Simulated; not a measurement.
# Gd: which structure wins at one pressure, part 2 of 4

Which of fcc, bcc, hcp, dhcp has the lowest enthalpy for Gd at one common pressure? The runs shown use PAW.

DFT PBEsol; a cell built from a prototype (fcc type), not taken from measurement. Earlier steps stand in the parts before.

## 6. Bcc relaxed under pressure, PAW

File input.yaml:

```yaml
crystal:
  lattice:
    - [-1.4641869182, 1.4641869182, 1.4641869182]
    - [1.4641869182, -1.4641869182, 1.4641869182]
    - [1.4641869182, 1.4641869182, -1.4641869182]
  atoms:
    - { symbol: Gd, position: [0.0, 0.0, 0.0], spin: 7.0 }
magnetization:
  spin_polarized: true
kpoints:
  mp_grid: { grid: [18, 18, 18] }
scf:
  occupations: { method: fermi_dirac, width: 0.08 }
hamiltonian:
  xc: pbesol
  pseudopotentials: { kind: paw }
output:
  forces: true
  stress: true
  eigenvalues: true
relax:
  f_tol: 0.005
  max_steps: 40
  cell: { p_target: 140.0, stress_tol: 0.07 }
```

Launch:

```sh
dft run input.yaml --threads 2 --pin off --max-ram 7168MiB --backend cpu --events-out ev --progress --plain --runs-dir out
```

Standard output, cut to the lines that bear on the results:

```text
[...]
Pseudopotentials: kind: paw
Pseudopotential: Gd, paw, valence charge 18, recommended cutoff 420 eV (normal)
Functional definition: PBEsol
[...]
Crystal: 1 atoms, lattice volume = 12.556 Å³
Basis set: ecut = 420 eV, 225 PW (Γ), exchange–correlation on 36×36×36 points (8 copies of the dense FFT grid, shifted against one another)
Bands: 17, of which v1, the nominal top of the filled ones, is band 9 counted from 1 (8 counted from 0)
[...]
relax step   2: F+E_penalty+E_count = -9223.96513891 eV  Δ(F+E_penalty+E_count) = -1.009e-1 eV  max|allowed force component| = 0.000e0 eV/Å  Δτ_max = 0.0000 Å  P = +137.843 GPa  Ω = 12.672 Å³  energy of the carried Pulay correction = -1.062e-4 eV  (8 SCF iters, dr2 threshold 1.00e-7 eV, [...]
SCF iter   6: F=—  HF=-9223.913965 eV  |F-HF|=—  |Δ(HF+E_count)|=   9.84e-6  Δρ=3.07e-5 (↑1.57e-5 ↓3.07e-5)  dr2=1.51e-8  dr2_m=5.97e-8  M=6.468 μB ∫|m|=6.468 μB  β_m=0.93  ethr=2.75e-10  ⟨swp⟩=3.6  Hψ=14429  notcnv=0
```

## 7. The output, continued: bcc relaxed under pressure, PAW files

Output, continued:

```text
SCF iter   7: F=—  HF=-9223.913966 eV  |F-HF|=—  |Δ(HF+E_count)|=   5.78e-7  Δρ=5.18e-6 (↑5.18e-6 ↓3.82e-6)  dr2=1.02e-9  dr2_m=2.06e-9  M=6.468 μB ∫|m|=6.468 μB  β_m=0.96  ethr=8.36e-11  ⟨swp⟩=2.9  Hψ=12223  notcnv=0
SCF iter   8: F=—  HF=-9223.913966 eV  |F-HF|=—  |Δ(HF+E_count)|=   1.16e-9  Δρ=1.52e-6 (↑7.50e-7 ↓1.52e-6)  dr2=3.73e-10  dr2_m=1.88e-11  M=6.468 μB ∫|m|=6.468 μB  β_m=0.95  ethr=5.67e-12  ⟨swp⟩=2.8  Hψ=11642  notcnv=0
SCF iter   9: F=—  HF=-9223.913966 eV  |F-HF|=—  |Δ(HF+E_count)|=   1.37e-9  Δρ=5.47e-7 (↑2.20e-7 ↓5.47e-7)  dr2=4.91e-11  dr2_m=3.36e-12  M=6.468 μB ∫|m|=6.468 μB  β_m=0.97  ethr=2.07e-12  ⟨swp⟩=2.0  Hψ=10246  notcnv=0
SCF iter  10: F=—  HF=-9223.913966 eV  |F-HF|=—  |Δ(HF+E_count)|=  1.62e-10  Δρ=4.82e-8 (↑1.30e-8 ↓4.82e-8)  dr2=2.97e-13  dr2_m=4.28e-14  M=6.468 μB ∫|m|=6.468 μB  β_m=0.95  ethr=1.00e-12  ⟨swp⟩=2.2  Hψ=9931  notcnv=0
SCF iter  11: F=-9223.913966 eV  HF=-9223.913966 eV  |F-HF|=3.64e-12  |Δ(HF+E_count)|=  3.64e-12  Δρ=4.21e-9 (↑4.21e-9 ↓3.46e-9)  dr2=4.96e-15  dr2_m=4.21e-17  M=6.468 μB ∫|m|=6.468 μB  ethr=1.00e-12  ⟨swp⟩=4.5  Hψ=26540  notcnv=0
SCF 3 converged in 11 iterations: F = -9223.913966 eV  dr2 = 4.96e-15
relax step   3: F+E_penalty+E_count = -9223.91396579 eV  Δ(F+E_penalty+E_count) = -4.970e-2 eV  max|allowed force component| = 0.000e0 eV/Å  Δτ_max = 0.0000 Å  P = +139.977 GPa  Ω = 12.612 Å³  energy of the carried Pulay correction = -5.202e-5 eV  (11 SCF iters, accepted)
Initial wavefunctions: pseudopotential atomic-orbital guess (no wavefunctions were taken with the density)
iter 1 solved again at ethr=8.59e-9 eV; its pass at ethr=3.10e-3 eV (dr2=1.55e-6 eV) is discarded
SCF iter   1: F=—  HF=-9223.914011 eV  |F-HF|=—  |Δ(HF+E_count)|=         —  Δρ=5.79e-6 (↑2.69e-6 ↓5.79e-6)  dr2=6.34e-10  dr2_m=1.61e-9  M=6.468 μB ∫|m|=6.468 μB  β_m=0.65  ethr=8.59e-9  ⟨swp⟩=4.7  Hψ=58190  notcnv=0
preconditioner: auto → none  [metal: Δε(μ)=0.008 eV  Ē_g=17.857 eV  σ=0.080 eV  W_gap=0.03  n_scr=0 (ndim 8)  ℏωp=43.2 eV  f_vac=0.000  D(μ)=1.21/eV (n_scr^D=12)]
SCF iter   2: F=—  HF=-9223.914010 eV  |F-HF|=—  |Δ(HF+E_count)|=   5.31e-7  Δρ=2.22e-6 (↑1.43e-6 ↓2.22e-6)  dr2=2.30e-10  dr2_m=2.62e-10  M=6.468 μB ∫|m|=6.468 μB  β_m=0.52  ethr=3.52e-12  ⟨swp⟩=3.0  Hψ=12660  notcnv=0
SCF iter   3: F=—  HF=-9223.914010 eV  |F-HF|=—  |Δ(HF+E_count)|=  2.16e-10  Δρ=1.20e-6 (↑1.16e-6 ↓1.20e-6)  dr2=1.36e-10  dr2_m=1.01e-10  M=6.468 μB ∫|m|=6.468 μB  β_m=0.47  ethr=1.28e-12  ⟨swp⟩=2.1  Hψ=10474  notcnv=0
SCF iter   4: F=—  HF=-9223.914010 eV  |F-HF|=—  |Δ(HF+E_count)|=  1.09e-11  Δρ=3.06e-7 (↑3.06e-7 ↓2.76e-7)  dr2=2.05e-13  dr2_m=9.58e-12  M=6.468 μB ∫|m|=6.468 μB  β_m=0.74  ethr=1.00e-12  ⟨swp⟩=2.4  Hψ=10315  notcnv=0
SCF iter   5: F=—  HF=-9223.914010 eV  |F-HF|=—  |Δ(HF+E_count)|=  1.82e-11  Δρ=1.92e-7 (↑6.16e-8 ↓1.92e-7)  dr2=1.62e-12  dr2_m=1.31e-12  M=6.468 μB ∫|m|=6.468 μB  β_m=0.80  ethr=1.00e-12  ⟨swp⟩=1.0  Hψ=6630  notcnv=0
SCF iter   6: F=—  HF=-9223.914010 eV  |F-HF|=—  |Δ(HF+E_count)|=  1.27e-11  Δρ=9.66e-8 (↑4.57e-8 ↓9.66e-8)  dr2=7.11e-13  dr2_m=2.36e-13  M=6.468 μB ∫|m|=6.468 μB  β_m=0.90  ethr=1.00e-12  ⟨swp⟩=1.0  Hψ=6630  notcnv=0
SCF iter   7: F=-9223.914010 eV  HF=-9223.914010 eV  |F-HF|=5.46e-12  |Δ(HF+E_count)|=  5.46e-12  Δρ=1.78e-7 (↑5.37e-8 ↓1.78e-7)  dr2=3.75e-12  dr2_m=5.59e-13  M=6.468 μB ∫|m|=6.468 μB  ethr=1.00e-12  ⟨swp⟩=5.0  Hψ=27926  notcnv=0
SCF 4 converged in 7 iterations: F = -9223.914010 eV  dr2 = 3.75e-12
relax step   4: F+E_penalty+E_count = -9223.91401022 eV  Δ(F+E_penalty+E_count) = -4.444e-5 eV  max|allowed force component| = 0.000e0 eV/Å  Δτ_max = 0.0000 Å  P = +139.980 GPa  Ω = 12.612 Å³  stress off target by 2.04e-2 GPa  SCF on the basis re-selected at this cell (its energy is not comparable with the rows above)  (7 SCF iters)
basis re-selected at this cell: Δ(F+E_penalty+E_count) = -4.444e-5 eV, ΔP = +0.003 GPa vs the last step (what re-selecting the basis moved, of the pressure what is left beyond the Pulay correction that the steps carried, after the strain that the cell walked since its last selection, with what the two solves' SCF thresholds leave and, on support functions, any second-order correction that the steps lacked; it is no measure of the basis error at this ecutwfc). This SCF's stress stands 2.04e-2 GPa from its target on what of the cell is left free (relax.cell.stress_tol is 7.00e-2 GPa) and its largest allowed force component is 0.00e0 eV/Å (relax.f_tol is 5.00e-3 eV/Å): within both
SCF converged after 7 iterations
Magnetization: 6.4676 μB (12.2338 up, 5.7662 down)
Absolute magnetization: 6.4676 μB (∫|ρ↑−ρ↓|, with the PAW one-centre terms)
Spin contamination: 0.1100 ħ² per cell (⟨S²⟩ above its minimum at these occupations)
Per-site moments (μB) at R_I (Å): [(6.381845619092765, 1.0476865740117085)]
Free energy (F): -9223.914010 eV
Harris-Foulkes:  -9223.914010 eV  (|F-HF|=5.46e-12)
Internal energy: -9223.888110 eV  (E = F + TS)
E sigma→0 (E₀):  -9223.901060 eV
Entropy (-TS):   -0.025900 eV (-25.900 meV/atom)
Fermi energy:    33.263979 eV
--- Per-component energies (eV) ---
  E_band       = 360.711147
  E_kinetic    = 435.890387
  E_local      = -945.448175  (includes V_loc(G=0)·N_el)
  E_nonlocal   = 296.286969
  E_hartree    = 475.439830
  E_xc         = -242.652111
  E_vxc        = -267.389569  (∫ρ·V_xc dr)
  E_paw        = -6349.390344  (= ΣΔE_a)
  E_vpaw       = -109.508041  (= ΣTr[D̂ρ^β])
  E_aug_tail   = 0.000000  (compensation charges beyond the density's cutoff)
  E_ewald      = -2894.675838
  E_core_change = 0.661171  (= ΣΔE_core)
  E_smearing   = -0.025900  (= −TS)
  E_closure    = 0.000000  (closes the sum)
  Σ components = -9223.914010   (vs F -9223.914010, Δ=0.00e0)
--- Forces (eV/Å), atoms counted from 1 ---
  atom   1  Gd     0.00000000     0.00000000     0.00000000
  max |Σ_I F_I| component: 2.71e-31 eV/Å
--- Stress (GPa, compression-positive) ---
      139.979595      -0.000000      -0.000000
        0.000000     139.979595      -0.000000
        0.000000       0.000000     139.979595
  P = ⅓ Tr σ = 139.9796 GPa (1399.796 kbar)
--- Band table (eV; the first three rows and the last of 390) ---
  k-point 0 ↑: bands = ["-12.8182", "15.1167", "15.1167", "15.1167", "29.3634", "29.3634", "29.3634", "30.7512", "30.7512", "30.7512", "31.1154", "31.3695", "35.4063", "35.4063", "35.4063", "40.5123", "40.5123"]
  k-point 1 ↑: bands = ["-12.7624", "14.7736", "15.0188", "15.1059", "29.3476", "29.3704", "29.3753", "30.7071", "30.7203", "30.7379", "31.0548", "31.6998", "35.2491", "35.4789", "35.8005", "40.1968", "40.5405"]
  k-point 2 ↑: bands = ["-12.5987", "13.8504", "14.7459", "15.0743", "29.3068", "29.3911", "29.4116", "30.5932", "30.6124", "30.7035", "30.9667", "32.4303", "34.8210", "35.7522", "36.8811", "39.6559", "40.6338"]
  k-point 194 ↓: bands = ["-6.1076", "11.4519", "11.4519", "11.4519", "27.0412", "27.0412", "34.0733", "35.0026", "35.0026", "35.0026", "35.7982", "35.7982", "35.7982", "49.5859", "49.5859", "49.5859", "53.8129"]
--- Relaxed structure (3 steps of the walk, 2 accepted, 1 SCFs on fresh bases) ---
  F+E_penalty+E_count = -9223.91401022 eV   max|allowed force component| = 0.000e0 eV/Å   (the final SCF, on the basis selected at the relaxed cell)
  cell:  # Å, volume = 12.6125 Å³
    - [-1.4663809103806464, 1.4663809103806464, 1.4663809103806464]
    - [1.4663809103806464, -1.4663809103806464, 1.4663809103806464]
    - [1.4663809103806464, 1.4663809103806464, -1.4663809103806464]
  atoms:
    - { symbol: Gd, position: [0.0, 0.0, 0.0] }
```

It took 15 s on 2 threads of Arm Neoverse V2, shared host; peak memory 0.36 GiB.

The steps of the relaxation:

```csv
step,energy from step 1 (eV/cell),largest force component (eV/Å),pressure (GPa),volume (Å³)
1,0.0000,0.0000,142.08,12.56
2x,-0.1009,0.0000,137.84,12.67
3,-0.0497,0.0000,139.98,12.61
4,-0.0497,0.0000,139.98,12.61
```

Step 1 is the start. Step 4 repeats the geometry before on a plane-wave basis chosen anew for that cell, so the energy can jump there without any move; the table keeps such jumps. 1 step was tried and not accepted (marked x).

| input's cell | before | after | change |
| --- | --- | --- | --- |
| a (Å) | 2.536 | 2.540 | +0.1 % |
| b (Å) | 2.536 | 2.540 | +0.1 % |
| c (Å) | 2.536 | 2.540 | +0.1 % |
| volume (Å³/atom) | 12.56 | 12.61 | +0.5 % |

Read from it: pressure 139.98 GPa; no gap; spin moments Gd 6.38 μB.

## 8. Hcp relaxed under pressure, PAW

File input.yaml:

```yaml
crystal:
  lattice:
    - [2.6158407594, 0.0, 0.0]
    - [-1.3079203797, 2.2653845499, 0.0]
    - [0.0, 0.0, 4.2376620302]
  atoms:
    - { symbol: Gd, position: [0.3333333333, 0.6666666667, 0.25], spin: 7.0 }
    - { symbol: Gd, position: [0.6666666667, 0.3333333333, 0.75], spin: 7.0 }
magnetization:
  spin_polarized: true
kpoints:
  mp_grid: { grid: [17, 17, 9] }
scf:
  occupations: { method: fermi_dirac, width: 0.08 }
hamiltonian:
  xc: pbesol
  pseudopotentials: { kind: paw }
output:
  forces: true
  stress: true
  eigenvalues: true
  write_density: true
  write_potential: true
  elf: true
  volumetric_format: npy
relax:
  f_tol: 0.005
  max_steps: 40
  cell: { p_target: 140.0, stress_tol: 0.07 }
```

Launch:

```sh
dft run input.yaml --threads 2 --pin off --max-ram 7168MiB --backend cpu --events-out ev --progress --plain --runs-dir out
```

Standard output, cut to the lines that bear on the results:

```text
[...]
Pseudopotentials: kind: paw
Pseudopotential: Gd, paw, valence charge 18, recommended cutoff 420 eV (normal)
Functional definition: PBEsol
[...]
Crystal: 2 atoms, lattice volume = 25.112 Å³
Basis set: ecut = 420 eV, 525 PW (Γ), exchange–correlation on 36×36×60 points (8 copies of the dense FFT grid, shifted against one another)
Bands: 30, of which v1, the nominal top of the filled ones, is band 18 counted from 1 (17 counted from 0)
[...]
spin=Collinear: Kerker preconditioning applied to the charge; magnetization (m = ρ↑ − ρ↓) channel mixes plain (no charge-response kernel on spin).
SCF iter   2: F=—  HF=-18448.084375 eV  |F-HF|=—  |Δ(HF+E_count)|=   5.25e-6  Δρ=3.13e-4 (↑3.13e-4 ↓2.24e-4)  dr2=5.24e-6  dr2_m=1.51e-5  M=12.841 μB ∫|m|=12.856 μB  β_m=0.44  ethr=2.67e-7  ⟨swp⟩=2.4  Hψ=16220  notcnv=0
```

(Part 2 of 4 ends here.)
